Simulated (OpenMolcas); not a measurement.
# A workflow on NiP3H9Br (Ni(PH3)3Br)

Wanted: a series of 8 runs (ROHF/ANO-RCC-MB, CASSCF(9,5)/ANO-RCC-VDZP, CASPT2(9,5)/ANO-RCC-VDZP, SC-NEVPT2(9,5)/ANO-RCC-VDZP, MC-PDFT[tPBE](9,5)/ANO-RCC-VDZP) of NiP3H9Br (Ni(PH3)3Br). 

The calculation is run with OpenMolcas 26.06.

**1. The structure to begin with**

The species is NiP3H9Br (14 atoms), meant as a doublet with charge 0. As SMILES, `[PH3]->[Ni](<-[PH3])(<-[PH3])[Br]`. Geometry: a GFN2-xTB relaxation, a rough one for these elements and not checked as a minimum.

Bond lengths: Ni1–P2 2.245 Å, Ni1–P6 2.244 Å, Ni1–P10 2.242 Å, Ni1–Br14 2.342 Å, P2–H3 1.384 Å, P2–H4 1.383 Å, P2–H5 1.384 Å, P6–H7 1.383 Å, P6–H8 1.383 Å, P6–H9 1.384 Å, P10–H11 1.383 Å, P10–H12 1.383 Å, P10–H13 1.382 Å. Some angles: P2–Ni1–P6 114.7°, P2–Ni1–P10 113.3°, P2–Ni1–Br14 105.1°, P6–Ni1–P10 112.5°, P6–Ni1–Br14 105.2°, P10–Ni1–Br14 104.8°, Ni1–P2–H3 128.8°, Ni1–P2–H4 118.9°, Ni1–P2–H5 118.2°, Ni1–P6–H7 119.1°.

**2. The energy at ROHF/ANO-RCC-MB (DKH2) (run 1)**

File step1.inp:

```
>>> EXPORT MOLCAS_PRINT=2

&GATEWAY
  Coord
  14
  angstrom
  Ni      -0.181440      -0.332700      -0.124130
  P       -0.295160      -0.507970       2.111220
  H        0.228250       0.335500       3.075970
  H        0.166630      -1.662440       2.716340
  H       -1.545360      -0.578450       2.699640
  P        1.890680      -0.477460      -0.972450
  H        2.622840      -1.632550      -0.767260
  H        2.967710       0.368280      -0.777050
  H        2.032490      -0.511480      -2.348410
  P       -1.322470       1.418400      -0.935990
  H       -2.672930       1.518650      -0.655090
  H       -1.497190       1.505270      -2.305390
  H       -1.081380       2.770240      -0.775670
  Br      -1.312670      -2.213280      -0.941730
  Basis = ANO-RCC-MB
  Group = NoSym

&SEWARD

&SCF
  UHF
  Spin = 2
  PrOrbitals = 0

&RASSCF
  FileOrb = $Project.UnaOrb
  Spin = 2
  Nactel = 1 0 0
  Inactive = 58
  Ras2 = 1
  OutOrbitals = Canonical
  OrbListing = Few
```

Command:

```console
$ export MOLCAS_MEM=1860
$ pymolcas step1.inp > step1.log
```

The program printed, shortened:

```text
--- Start Module: gateway ---
[...]
--- Stop Module: gateway /rc=_RC_ALL_IS_WELL_ ---
[...]
      Basis functions           72
[...]
--- Start Module: scf ---
[...]
       Convergence after  47 Iterations
[...]
::    Total SCF energy                              -5152.9149307903
[...]
      Total spin, S                                     0.5010931485
[...]
--- Stop Module: scf /rc=_RC_ALL_IS_WELL_ ---
[...]
--- Start Module: rasscf ---
[...]
      Number of active orbitals                  1
[...]
      Spin quantum number                      0.5
[...]
      Active orbitals                            1
[...]
      Number of CSFs                             1
[...]
      Number of root(s) required                 1
[...]
      Convergence after 14 iterations
[...]
      printout of CI-coefficients larger than  0.05 for root  1
      energy=   -5152.914516
      conf/sym  1     Coeff  Weight
             1  u   1.00000 1.00000
      Natural orbitals and occupation numbers for root  1
      sym 1:   1.000000
      ************************************************************************************************************************
      *                                                    Final results                                                     *
[...]
::    RASSCF root number  1 Total energy:  -5152.91451614
[...]
      Total electronic charge=  117.000000
      Total            charge=   -0.000000
[...]
      Dipole Moment (debye):
      Origin of the operator (angstrom)=   -0.4372   -0.7469   -0.3113
                   X=  3.8547E+00               Y=  6.4604E+00               Z=  2.7658E+00           Total=  8.0153E+00
      Quadrupole Moment (debye*angstrom):
[...]
--- Stop Module: rasscf /rc=_RC_ALL_IS_WELL_ ---
[...]
```

Wall time 28 s (1 thread of Arm Neoverse V2, shared host); peak memory 0.47 GiB.

**3. The vertical excitations at CASSCF(9,5)/ANO-RCC-VDZP (DKH2, RICD fitting, 5 states averaged) (run 2)**

File step2.input:

```
* BrH9NiP3 CASSCF
>>> EXPORT MOLCAS_PRINT=2
&GATEWAY
Coord
14
angstrom
Ni      -0.181440      -0.332700      -0.124130
P       -0.295160      -0.507970       2.111220
H        0.228250       0.335500       3.075970
H        0.166630      -1.662440       2.716340
H       -1.545360      -0.578450       2.699640
P        1.890680      -0.477460      -0.972450
H        2.622840      -1.632550      -0.767260
H        2.967710       0.368280      -0.777050
H        2.032490      -0.511480      -2.348410
P       -1.322470       1.418400      -0.935990
H       -2.672930       1.518650      -0.655090
H       -1.497190       1.505270      -2.305390
H       -1.081380       2.770240      -0.775670
Br      -1.312670      -2.213280      -0.941730
Basis
ANO-RCC-MB
Group
NoSym
&SEWARD
&RASSCF
FileOrb
$CurrDir/step1.RasOrb
Alter
3
1 52 56
1 53 57
1 54 58
Spin
2
Nactel
9 0 0
Inactive
54
Ras2
5
CIRoot
5 5 1
OrbListing
Nothing
>>> COPY $Project.RunFile RUNFIL1
>>> COPY $Project.RasOrb INPORB
&GATEWAY
Coord
14
angstrom
Ni      -0.181440      -0.332700      -0.124130
P       -0.295160      -0.507970       2.111220
H        0.228250       0.335500       3.075970
H        0.166630      -1.662440       2.716340
H       -1.545360      -0.578450       2.699640
P        1.890680      -0.477460      -0.972450
H        2.622840      -1.632550      -0.767260
H        2.967710       0.368280      -0.777050
H        2.032490      -0.511480      -2.348410
P       -1.322470       1.418400      -0.935990
H       -2.672930       1.518650      -0.655090
H       -1.497190       1.505270      -2.305390
H       -1.081380       2.770240      -0.775670
Br      -1.312670      -2.213280      -0.941730
Basis
ANO-RCC-VDZP
Group
NoSym
RICD
&SEWARD
>>> COPY $Project.RunFile RUNFIL2
&EXPBAS
&RASSCF
FileOrb
$Project.ExpOrb
Spin
2
Nactel
9 0 0
Inactive
54
Ras2
5
CIRoot
5 5 1
OrbListing
Few
OrbAppear
Compact
```

Command:

```console
$ export MOLCAS_MEM=1860
$ pymolcas step2.input > step2.log
```

The program printed:

```text
--- Start Module: gateway ---

                                              &GATEWAY

                       available to each process: 1.9 GB of memory, 1 thread

++    Symmetry information:
      ---------------------

                    Character Table for C1

                             E
                    a        1  x, y, xy, Rz, z, xz, Ry, yz, Rx, I
--

++    Basis set information:
      ----------------------

      Basis set label: NI.ANO-RCC...4S3P1D.

      Electronic valence basis set:
      ------------------
      Associated Effective Charge  28.000000 au
      Associated Actual Charge     28.000000 au
      Nuclear Model: Point charge

      Shell  nPrim  nBasis  Cartesian Spherical Contaminant
         s      21       4        X
         p      15       3        X
         d      10       1                 X

      Basis set label: P.ANO-RCC...3S2P.

      Electronic valence basis set:
      ------------------
      Associated Effective Charge  15.000000 au
      Associated Actual Charge     15.000000 au
      Nuclear Model: Point charge

      Shell  nPrim  nBasis  Cartesian Spherical Contaminant
         s      17       3        X
         p      12       2        X

      Basis set label: H.ANO-RCC...1S.

      Electronic valence basis set:
      ------------------
      Associated Effective Charge   1.000000 au
      Associated Actual Charge      1.000000 au
      Nuclear Model: Point charge

      Shell  nPrim  nBasis  Cartesian Spherical Contaminant
         s       8       1        X

      Basis set label: P.ANO-RCC...3S2P.

      Electronic valence basis set:
      ------------------
      Associated Effective Charge  15.000000 au
      Associated Actual Charge     15.000000 au
      Nuclear Model: Point charge

      Shell  nPrim  nBasis  Cartesian Spherical Contaminant
         s      17       3        X
         p      12       2        X

      Basis set label: H.ANO-RCC...1S.

      Electronic valence basis set:
      ------------------
      Associated Effective Charge   1.000000 au
      Associated Actual Charge      1.000000 au
      Nuclear Model: Point charge

      Shell  nPrim  nBasis  Cartesian Spherical Contaminant
         s       8       1        X

      Basis set label: P.ANO-RCC...3S2P.

      Electronic valence basis set:
      ------------------
      Associated Effective Charge  15.000000 au
      Associated Actual Charge     15.000000 au
      Nuclear Model: Point charge

      Shell  nPrim  nBasis  Cartesian Spherical Contaminant
         s      17       3        X
         p      12       2        X

      Basis set label: H.ANO-RCC...1S.

      Electronic valence basis set:
      ------------------
      Associated Effective Charge   1.000000 au
      Associated Actual Charge      1.000000 au
      Nuclear Model: Point charge

      Shell  nPrim  nBasis  Cartesian Spherical Contaminant
         s       8       1        X

      Basis set label: BR.ANO-RCC...4S3P1D.

      Electronic valence basis set:
      ------------------
      Associated Effective Charge  35.000000 au
      Associated Actual Charge     35.000000 au
      Nuclear Model: Point charge

      Shell  nPrim  nBasis  Cartesian Spherical Contaminant
         s      20       4        X
         p      17       3        X
         d      11       1                 X
--

++    Molecular structure info:
      -------------------------

                    ************************************************
                    **** Cartesian Coordinates / bohr, angstrom ****
                    ************************************************

     Center  Label                x              y              z                     x              y              z
        1      NI1             -0.342872      -0.628712      -0.234572             -0.181440      -0.332700      -0.124130
        2      P2              -0.557772      -0.959924       3.989628             -0.295160      -0.507970       2.111220
        3      H3               0.431330       0.634003       5.812741              0.228250       0.335500       3.075970
[... 10 lines of this table left out ...]
       14      BR14            -2.480587      -4.182493      -1.779612             -1.312670      -2.213280      -0.941730

                    ***************************************
                    *    InterNuclear Distances / bohr    *
                    ***************************************

               1 NI1           2 P2            3 H3            4 H4            5 H5            6 P6
    1 NI1      0.000000
    2 P2       4.242610        0.000000
    3 H3       6.226060        2.615849        0.000000
    4 H4       5.963166        2.613172        3.838003        0.000000
[... 9 lines of this table left out ...]
   14 BR14     4.425645        6.882317        9.451017        7.528900        7.555689        6.885314

               7 H7            8 H8            9 H9           10 P10          11 H11          12 H12
    7 H7       0.000000
    8 H8       3.836820        0.000000
    9 H9       3.828898        3.834695        0.000000
   10 P10      9.430138        8.352003        7.785838        0.000000
   11 H11     11.647188       10.881122       10.199225        2.613497        0.000000
   12 H12     10.209140        9.173234        7.682561        2.613929        3.829218        0.000000
   13 H13     10.873051        8.896686        9.050858        2.612541        3.832954        3.832507
   14 BR14     7.524795        9.451129        7.574235        6.862914        7.525707        7.492765

              13 H13          14 BR14
   13 H13      0.000000
   14 BR14     9.432846        0.000000

[... 102 lines left out ...]
      Nuclear repulsion energy = 1011.94159059
[... 72 lines left out ...]
                                         RASSCF iterations: Energy and convergence statistics
[... 18 lines left out ...]
      Note: transformation to natural orbitals
[... 3 lines left out ...]
      energy=   -5152.913874
[... 5 lines left out ...]
      printout of CI-coefficients larger than  0.05 for root  2
[... 1 line left out ...]
      conf/sym  11111     Coeff  Weight
[... 7 lines left out ...]
      energy=   -5152.909823
[... 5 lines left out ...]
      printout of CI-coefficients larger than  0.05 for root  4
[... 1 line left out ...]
      conf/sym  11111     Coeff  Weight
[... 5 lines left out ...]
      energy=   -5152.896843
[... 4 lines left out ...]
      Natural orbitals and occupation numbers for root  1
[... 5 lines left out ...]
      Natural orbitals and occupation numbers for root  3
[... 5 lines left out ...]
      Natural orbitals and occupation numbers for root  5
[... 6 lines left out ...]
++    Final optimization conditions:
[... 13 lines left out ...]
      Final state energy(ies):
[... 3 lines left out ...]
::    RASSCF root number  2 Total energy:  -5152.91342406
[... 1 line left out ...]
::    RASSCF root number  4 Total energy:  -5152.89714462
[... 1 line left out ...]
      Von Neumann Entropy (Root   1) =  0.50000
[... 138 lines left out ...]
      Von Neumann Entropy (Root   2) =  0.50000
[... 137 lines left out ...]
      Von Neumann Entropy (Root   3) =  0.50000
[... 137 lines left out ...]
      Von Neumann Entropy (Root   4) =  0.50000
[... 138 lines left out ...]
      Von Neumann Entropy (Root   5) =  0.50000
[... 139 lines left out ...]
      Natural orbitals for root   1 are written to the RASORB.1 file
[... 1 line left out ...]
      Natural orbitals for root   3 are written to the RASORB.3 file
[... 1 line left out ...]
      Natural orbitals for root   5 are written to the RASORB.5 file
[... 1 line left out ...]
      Spin density orbitals for root   2 are written to the SPDORB.2 file
[... 1 line left out ...]
      Spin density orbitals for root   4 are written to the SPDORB.4 file
[... 298 lines left out ...]
      Nuclear repulsion energy = 1011.94159059
[... 67 lines left out ...]
                                         RASSCF iterations: Energy and convergence statistics
[... 18 lines left out ...]
      Note: transformation to natural orbitals
[... 3 lines left out ...]
      energy=   -5153.323361
[... 5 lines left out ...]
      printout of CI-coefficients larger than  0.05 for root  2
[... 1 line left out ...]
      conf/sym  11111     Coeff  Weight
[... 6 lines left out ...]
      energy=   -5153.319731
[... 5 lines left out ...]
      printout of CI-coefficients larger than  0.05 for root  4
[... 1 line left out ...]
      conf/sym  11111     Coeff  Weight
[... 6 lines left out ...]
      energy=   -5153.304282
[... 5 lines left out ...]
      Natural orbitals and occupation numbers for root  1
[... 5 lines left out ...]
      Natural orbitals and occupation numbers for root  3
[... 5 lines left out ...]
      Natural orbitals and occupation numbers for root  5
[... 6 lines left out ...]
++    Final optimization conditions:
[... 13 lines left out ...]
      Final state energy(ies):
[... 3 lines left out ...]
::    RASSCF root number  2 Total energy:  -5153.32299408
[... 1 line left out ...]
::    RASSCF root number  4 Total energy:  -5153.30459814
[... 94 lines left out ...]
      Von Neumann Entropy (Root   1) =  0.50000
[... 149 lines left out ...]
      Von Neumann Entropy (Root   2) =  0.50000
[... 150 lines left out ...]
      Von Neumann Entropy (Root   3) =  0.50000
[... 148 lines left out ...]
      Von Neumann Entropy (Root   4) =  0.50000
[... 150 lines left out ...]
      Von Neumann Entropy (Root   5) =  0.50000
[... 12 lines left out ...]
      2s       2.0000  1.9284 -0.0026  0.0110  0.0110  1.9284  0.0112 -0.0025  0.0112  1.9283  0.0114  0.0115
      2px      2.0000  2.0001  0.0072  0.0064  0.0235  1.9999  0.0130  0.0197  0.0079  2.0000  0.0269  0.0054
[... 33 lines of this table left out ...]
      N-E      0.0399  0.4226 -0.0873 -0.0623 -0.0629  0.4247 -0.0616 -0.0877 -0.0629  0.4269 -0.0618 -0.0614

                H13     BR14
      1s       1.0532  2.0000
      2s      -0.0027  2.0000
      2px      0.0068  2.0000
[... 33 lines of this table left out ...]
      N-E     -0.0887 -0.6775

      Total electronic charge=  117.000000

      Total            charge=   -0.000000
--

      Expectation values of various properties for root number:  5
      -----------------------------------------------------------

++    Molecular properties:
      ---------------------

      Charge (e):
                      =   -0.0000
      Dipole Moment (debye):
      Origin of the operator (angstrom)=   -0.4372   -0.7469   -0.3113
                   X=  3.7138E+00               Y=  6.4177E+00               Z=  2.5379E+00           Total=  7.8370E+00
      Quadrupole Moment (debye*angstrom):
      Origin of the operator (angstrom)=   -0.4372   -0.7469   -0.3113
                  XX= -7.2427E+01              XY= -6.1330E+00              XZ= -2.9652E+00              YY= -7.8748E+01
                  YZ= -4.6690E+00              ZZ= -7.0589E+01
      In traceless form (debye*angstrom)
                  XX=  2.2407E+00              XY= -9.1995E+00              XZ= -4.4478E+00              YY= -7.2396E+00
                  YZ= -7.0035E+00              ZZ=  4.9989E+00
--

      Mulliken spin population analysis for root number:  5
      ---------------------------------------------------

++    Molecular charges:
      ------------------

      Mulliken spin population per centre and basis function type
      ---------------------------------------------------

                NI1     P2      H3      H4      H5      P6      H7      H8      H9      P10     H11     H12
      1s       0.0000  0.0000  0.0005  0.0002 -0.0000  0.0000  0.0010  0.0002  0.0006  0.0000  0.0015  0.0012
      2s      -0.0000  0.0000  0.0000  0.0000 -0.0000  0.0000 -0.0001  0.0000 -0.0001  0.0000 -0.0002 -0.0002
      2px      0.0000  0.0000 -0.0000  0.0000  0.0000 -0.0000 -0.0000  0.0000 -0.0000  0.0000  0.0000 -0.0000
[... 31 lines of this table left out ...]
      Total    0.9708  0.0063  0.0006  0.0003 -0.0000  0.0077  0.0010  0.0003  0.0004  0.0091  0.0013  0.0010

                H13     BR14
      1s       0.0000  0.0000
      2s       0.0000  0.0000
      2px      0.0000 -0.0000
[... 31 lines of this table left out ...]
      Total    0.0001  0.0011

      Total electronic spin=    1.000000
--

      LoProp population analysis for root number:  5
      -----------------------------------------------

++    LoProp analysis:
      ----------------

++    Static properties:
      ------------------

      LoProp Charges per center

                   NI1      P2       H3       H4       H5       P6       H7       H8       H9       P10
      Nuclear     28.0000  15.0000   1.0000   1.0000   1.0000  15.0000   1.0000   1.0000   1.0000  15.0000
      Electronic -27.4055 -14.8518  -1.0405  -1.0202  -1.0219 -14.8520  -1.0183  -1.0411  -1.0213 -14.8533

      Total        0.5945   0.1482  -0.0405  -0.0202  -0.0219   0.1480  -0.0183  -0.0411  -0.0213   0.1467

                   H11      H12      H13      BR14
      Nuclear      1.0000   1.0000   1.0000  35.0000
      Electronic  -1.0182  -1.0191  -1.0417 -35.7951

      Total       -0.0182  -0.0191  -0.0417  -0.7951
--

      Natural Bond Order analysis for root number:  5

++    Natural Bond Order analysis
      ---------------------------
      Based on LoProp computed density
      -------------------------------------------------------------------------------------
      Atom A       Atom B       Bond Order
      -------------------------------------------------------------------------------------
      NBO located      0.987 non-bonded electrons on atom NI1
      NBO located      1.006 non-bonded electrons on atom NI1
      NBO located      0.992 non-bonded electrons on atom NI1
      NBO located      0.993 non-bonded electrons on atom NI1
      NBO located      0.993 non-bonded electrons on atom NI1
      NBO located      1.000 non-bonded electrons on atom NI1
      NBO located      1.000 non-bonded electrons on atom NI1
      NBO located      1.000 non-bonded electrons on atom NI1
      NBO located      1.000 non-bonded electrons on atom NI1
      NBO located      1.000 non-bonded electrons on atom NI1
      NBO located      1.000 non-bonded electrons on atom P2
      NBO located      0.999 non-bonded electrons on atom P2
      NBO located      0.999 non-bonded electrons on atom P2
      NBO located      0.998 non-bonded electrons on atom P2
      NBO located      1.000 non-bonded electrons on atom P6
      NBO located      0.999 non-bonded electrons on atom P6
      NBO located      0.999 non-bonded electrons on atom P6
      NBO located      0.998 non-bonded electrons on atom P6
      NBO located      1.000 non-bonded electrons on atom P10
      NBO located      0.999 non-bonded electrons on atom P10
      NBO located      0.999 non-bonded electrons on atom P10
      NBO located      0.999 non-bonded electrons on atom P10
      NBO located      1.020 non-bonded electrons on atom BR14
      NBO located      1.011 non-bonded electrons on atom BR14
      NBO located      1.005 non-bonded electrons on atom BR14
      NBO located      1.000 non-bonded electrons on atom BR14
      NBO located      1.000 non-bonded electrons on atom BR14
      NBO located      1.000 non-bonded electrons on atom BR14
      NBO located      1.000 non-bonded electrons on atom BR14
      NBO located      1.000 non-bonded electrons on atom BR14
      NBO located      1.000 non-bonded electrons on atom BR14
      NBO located      1.000 non-bonded electrons on atom BR14
      NBO located      1.000 non-bonded electrons on atom BR14
      NBO located      1.000 non-bonded electrons on atom BR14
      NBO located      1.000 non-bonded electrons on atom BR14
      NBO located      1.000 non-bonded electrons on atom BR14
      NBO located      1.000 non-bonded electrons on atom BR14
      NBO located      1.000 non-bonded electrons on atom BR14
      The remaining   24.530 electrons are to be considered as diffuse
--

--

      Average orbitals are written to the RASORB file
      Natural orbitals for root   1 are written to the RASORB.1 file
      Natural orbitals for root   2 are written to the RASORB.2 file
      Natural orbitals for root   3 are written to the RASORB.3 file
      Natural orbitals for root   4 are written to the RASORB.4 file
      Natural orbitals for root   5 are written to the RASORB.5 file
      Spin density orbitals for root   1 are written to the SPDORB.1 file
      Spin density orbitals for root   2 are written to the SPDORB.2 file
      Spin density orbitals for root   3 are written to the SPDORB.3 file
      Spin density orbitals for root   4 are written to the SPDORB.4 file
      Spin density orbitals for root   5 are written to the SPDORB.5 file

--- Stop Module: rasscf /rc=_RC_ALL_IS_WELL_ ---
           step2.RasOrb step2.RasOrb.1 step2.RasOrb.2 step2.RasOrb.3 step2.RasOrb.4 step2.RasOrb.5 step2.rasscf.h5 step2.SpdOrb.1 step2.SpdOrb.2 step2.SpdOrb.3 step2.SpdOrb.4
           step2.SpdOrb.5 xmldump
--- Module rasscf spent 32 seconds ---

.##################.
.# Happy landing! #.
.##################.

    Timing: Wall=70.73 User=66.63 System=3.89
```

Wall time 71 s (1 thread of Arm Neoverse V2, shared host); peak memory 0.47 GiB.

The roots found:

| excited state | energy (eV) |
| --- | --- |
| 1 | 0.010 |
| 2 | 0.099 |
| 3 | 0.511 |
| 4 | 0.519 |

[end of part 1 of 2]
